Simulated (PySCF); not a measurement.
**isophthalonitrile (C₈H₄N₂): runs on many settings**

Which settings matter for isophthalonitrile (C₈H₄N₂) (`N#Cc1cccc(C#N)c1`), and how do bad ones show?

The runs use PySCF 2.14.0, with density-fitted response routines of our own; the level of theory stands in each step. All values are computed, except where a source is named. Atoms count from 0, in the outputs and in this text.

### 1 The starting structure

14 atoms, charge 0, multiplicity 1; geometry from: GFN2-xTB.

Bonds of the start (Å): N0–C1 1.15, C1–C2 1.42, C2–C3 1.40, C3–C4 1.38, C4–C5 1.38, C5–C6 1.40, C6–C7 1.42, C7–N8 1.15, C6–C9 1.39, C9–C2 1.39, C3–H10 1.08, C4–H11 1.08, C5–H12 1.08, C9–H13 1.08.

### 2 Ultraviolet spectrum: BLYP/def2-SVPD

The job: settings as JSON, then the geometry in Å.

```
{"job": {"kind": "uv", "xc": "BLYP", "basis": "def2-SVPD", "nstates": 25, "ntriplets": 2, "tda": true, "scf": {"conv": 1e-08}}, "charge": 0, "multiplicity": 1}
N     -2.679022     2.651124    -0.529335
C     -1.927337     1.804002    -0.358039
C     -1.002422     0.752228    -0.146358
C     -1.466349    -0.532071     0.145850
C     -0.562542    -1.558939     0.353314
C      0.797957    -1.320223     0.273506
C      1.261051    -0.035937    -0.019827
C      2.653640     0.209643    -0.102451
N      3.780407     0.404636    -0.168319
C      0.363443     1.006786    -0.231124
H     -2.529129    -0.713133     0.206473
H     -0.920901    -2.551868     0.578503
H      1.508856    -2.116898     0.434396
H      0.721669     2.000176    -0.458754
```

With the program's defaults for keys left out, this is: TDA BLYP/def2-SVPD, vertical, gas phase, core orbitals frozen in the response.

Started as:

```bash
$ OMP_NUM_THREADS=1 python probes_run.py task.json out
```

This one command runs all jobs of the session in turn.

Log:

```text
final grid: 133136 points
cycle   1  E = -416.2075036265  dE =  1.496e+00  |g| = 6.124e-01  |ddm| = 2.804e+01
cycle   2  E = -415.6587689093  dE =  5.487e-01  |g| = 1.634e+00  |ddm| = 9.173e+00
cycle   3  E = -416.2728985455  dE = -6.141e-01  |g| = 3.446e-01  |ddm| = 3.075e+00
cycle   4  E = -416.3025018684  dE = -2.960e-02  |g| = 7.580e-02  |ddm| = 1.762e+00
cycle   5  E = -416.3037985027  dE = -1.297e-03  |g| = 3.313e-02  |ddm| = 3.773e-01
cycle   6  E = -416.3040884784  dE = -2.900e-04  |g| = 1.195e-02  |ddm| = 1.152e-01
cycle   7  E = -416.3041244840  dE = -3.601e-05  |g| = 4.572e-03  |ddm| = 4.572e-02
cycle   8  E = -416.3041296229  dE = -5.139e-06  |g| = 1.606e-03  |ddm| = 1.360e-02
cycle   9  E = -416.3041302852  dE = -6.624e-07  |g| = 3.509e-04  |ddm| = 5.837e-03
cycle  10  E = -416.3041303208  dE = -3.553e-08  |g| = 5.630e-05  |ddm| = 1.587e-03
cycle  11  E = -416.3041303197  dE =  1.029e-09  |g| = 8.730e-05  |ddm| = 2.885e-04
converged SCF energy = -416.3041303197

Static polarisability (au): isotropic 104.453, principal 55.096 108.002 150.260

Singlet excitations
state   eV       nm        f      main configurations
  1   4.5037    275.3   0.00074   H-1->L 0.51, H->L+1 0.48
  2   5.3167    233.2   0.14852   H->L 0.82
  3   5.5366    223.9   0.00004   H-2->L 0.99
  4   5.6195    220.6   0.00000   H-3->L 0.97
  5   5.7863    214.3   0.00220   H-4->L 0.91
  6   5.8253    212.8   0.00000   H-6->L 0.69, H-2->L+1 0.23
  7   5.8738    211.1   0.03245   H-1->L+1 0.69, H-5->L+1 0.17
  8   5.8909    210.5   0.00004   H-2->L+1 0.75, H-6->L 0.18
  9   5.9208    209.4   0.50989   H-5->L 0.47, H->L+1 0.24, H-1->L 0.19
 10   5.9832    207.2   0.00008   H-3->L+1 0.94
 11   6.1588    201.3   0.00000   H-4->L+1 0.87, H-6->L 0.09
 12   6.2107    199.6   0.00454   H-6->L+1 0.92
 13   6.2479    198.4   0.43015   H-5->L 0.36, H-1->L 0.19, H->L+1 0.17
 14   6.4737    191.5   0.09158   H-5->L+1 0.64, H-1->L+4 0.19, H-1->L+1 0.09
 15   6.5694    188.7   0.00000   H->L+2 0.99
 16   6.7235    184.4   0.00000   H->L+3 0.99
 17   6.8188    181.8   0.00004   H-1->L+2 0.99
 18   6.9465    178.5   0.00339   H-1->L+3 0.90, H->L+5 0.10
 19   6.9592    178.2   0.00125   H->L+5 0.89, H-1->L+3 0.10
 20   6.9639    178.0   0.00000   H-8->L 0.99
 21   7.0985    174.7   0.13735   H->L+4 0.54, H-7->L+1 0.36
 22   7.1670    173.0   0.00000   H-1->L+5 1.00
 23   7.2029    172.1   0.00278   H-9->L 0.99
 24   7.2115    171.9   0.07967   H-7->L 0.76
 25   7.3624    168.4   0.00348   H-8->L+1 0.99

Triplet excitations (Tamm-Dancoff, eV): 3.5970 4.0571
```

Run time: 52 s. Hardware: 1 thread of Arm Neoverse V1, shared host; peak memory 0.72 GiB.

Frontier orbitals and where they lie:

```
orbital     eV                      atoms
 HOMO−3  -8.68  N8 26 %, N0 26 %, C7 16 %
 HOMO−2  -8.59  N0 26 %, N8 26 %, C1 18 %
 HOMO−1  -7.45   C9 24 %, C4 18 %, C2 9 %
   HOMO  -7.22  C3 15 %, C5 15 %, C6 12 %
   LUMO  -3.09  C5 19 %, C3 19 %, C2 12 %
 LUMO+1  -2.74  C9 27 %, C4 15 %, C6 11 %
 LUMO+2  -0.68  N0 21 %, N8 21 %, C1 17 %
```

With each of the 25 states as a Gaussian band of 0.4 eV half-width at 1/e, the curve within the window shown has maxima at 204 nm (ε 35,000), 175 nm (ε 9,400) L/(mol cm). Beyond the last state computed it falls off for lack of states. The curve at chosen wavelengths:

nm, ε (L/mol/cm) and a bar:
```
      162       1786 ##
      168       6254 #####
      174       9365 ########
      181       8891 ########
      187      12835 ###########
      193      22668 ###################
      199      31979 ###########################
      205      34981 ##############################
      212      29475 #########################
      218      21194 ##################
      224      14241 ############
      230       9998 #########
      236       7388 ######
      243       4933 ####
      249       3104 ###
      255       1723 #
      261        855 #
      267        392 
      274        153 
      280         74 
      286         40 
      292         25 
      298         16 
      305          9 
      311          6 
      317          3
```

Ground-state properties from the same run:

```
           property  computed
  dipole moment (D)      4.29
polarisability (Å³)     15.48
 HOMO–LUMO gap (eV)      4.14
      −ε(HOMO) (eV)      7.22
```

### 3 Excited states and response: PBE0/pcSseg-0

Same as in step 2 but for these lines:

```diff
@@ -1,2 +1,2 @@
-{"job": {"kind": "uv", "xc": "BLYP", "basis": "def2-SVPD", "nstates": 25, "ntriplets": 2, "tda": true, "scf": {"conv": 1e-08}}, "charge": 0, "multiplicity": 1}
+{"job": {"kind": "uv", "xc": "PBE0", "basis": "pcSseg-0", "nstates": 6, "ntriplets": 2, "tda": false, "scf": {"damp": 0.2}, "grid": 4}, "charge": 0, "multiplicity": 1}
 N     -2.679022     2.651124    -0.529335
```

With the program's defaults for keys left out, this is: TDDFT PBE0/pcSseg-0, vertical, gas phase, core orbitals frozen in the response.

Log:

```text
damping 0.20 in the first 6 cycles
final grid: 347448 points
cycle   1  E = -415.2408750805  dE =  1.886e+00  |g| = 5.080e-01  |ddm| = 4.795e+00
cycle   2  E = -415.1100773295  dE =  1.308e-01  |g| = 9.535e-01  |ddm| = 1.649e+00
cycle   3  E = -414.7309159548  dE =  3.792e-01  |g| = 1.625e+00  |ddm| = 2.226e+00
cycle   4  E = -413.7881623213  dE =  9.428e-01  |g| = 2.451e+00  |ddm| = 4.350e+00
cycle   5  E = -412.3976717608  dE =  1.390e+00  |g| = 3.483e+00  |ddm| = 5.788e+00
cycle   6  E = -401.3610564527  dE =  1.104e+01  |g| = 5.271e+00  |ddm| = 8.125e+00
cycle   7  E = -334.4225070777  dE =  6.694e+01  |g| = 1.077e+01  |ddm| = 2.490e+01
cycle   8  E = -412.7963367545  dE = -7.837e+01  |g| = 3.146e+00  |ddm| = 2.348e+01
cycle   9  E = -414.6796067201  dE = -1.883e+00  |g| = 1.428e+00  |ddm| = 4.380e+00
cycle  10  E = -415.2352876608  dE = -5.557e-01  |g| = 5.466e-01  |ddm| = 2.274e+00
cycle  11  E = -415.2916758785  dE = -5.639e-02  |g| = 2.798e-01  |ddm| = 7.200e-01
cycle  12  E = -415.3083641306  dE = -1.669e-02  |g| = 9.207e-02  |ddm| = 3.712e-01
cycle  13  E = -415.3104718835  dE = -2.108e-03  |g| = 3.025e-02  |ddm| = 1.405e-01
cycle  14  E = -415.3107047485  dE = -2.329e-04  |g| = 7.215e-03  |ddm| = 3.703e-02
cycle  15  E = -415.3107172035  dE = -1.245e-05  |g| = 9.206e-04  |ddm| = 7.775e-03
cycle  16  E = -415.3107173377  dE = -1.342e-07  |g| = 6.049e-04  |ddm| = 1.483e-03
cycle  17  E = -415.3107174112  dE = -7.352e-08  |g| = 1.599e-04  |ddm| = 6.672e-04
cycle  18  E = -415.3107174171  dE = -5.908e-09  |g| = 2.364e-05  |ddm| = 2.117e-04
cycle  19  E = -415.3107174172  dE = -1.131e-10  |g| = 1.220e-05  |ddm| = 3.919e-05
converged SCF energy = -415.3107174172

Static polarisability (au): isotropic 82.207, principal 35.626 87.569 123.426

Singlet excitations
state   eV       nm        f      main configurations
  1   5.1368    241.4   0.00294   H-1->L 0.56, H->L+1 0.43
  2   5.7653    215.1   0.11902   H->L 0.84, H-1->L+1 0.14
  3   6.4541    192.1   0.82207   H->L+1 0.50, H-1->L 0.39
  4   6.6384    186.8   0.00008   H-2->L 0.80, H-3->L+1 0.11
  5   6.6518    186.4   0.00000   H-3->L 0.74, H-2->L+1 0.16
  6   6.6565    186.3   0.23420   H-1->L+1 0.82, H->L 0.13

Triplet excitations (Tamm-Dancoff, eV): 3.7451 4.4297
```

It took 33 s on 1 thread of Arm Neoverse V1, shared host; peak memory 0.64 GiB.

Key values: HOMO -8.59 eV, LUMO -2.40 eV; lowest singlet 5.14 eV.

[end of part 1 of 2]
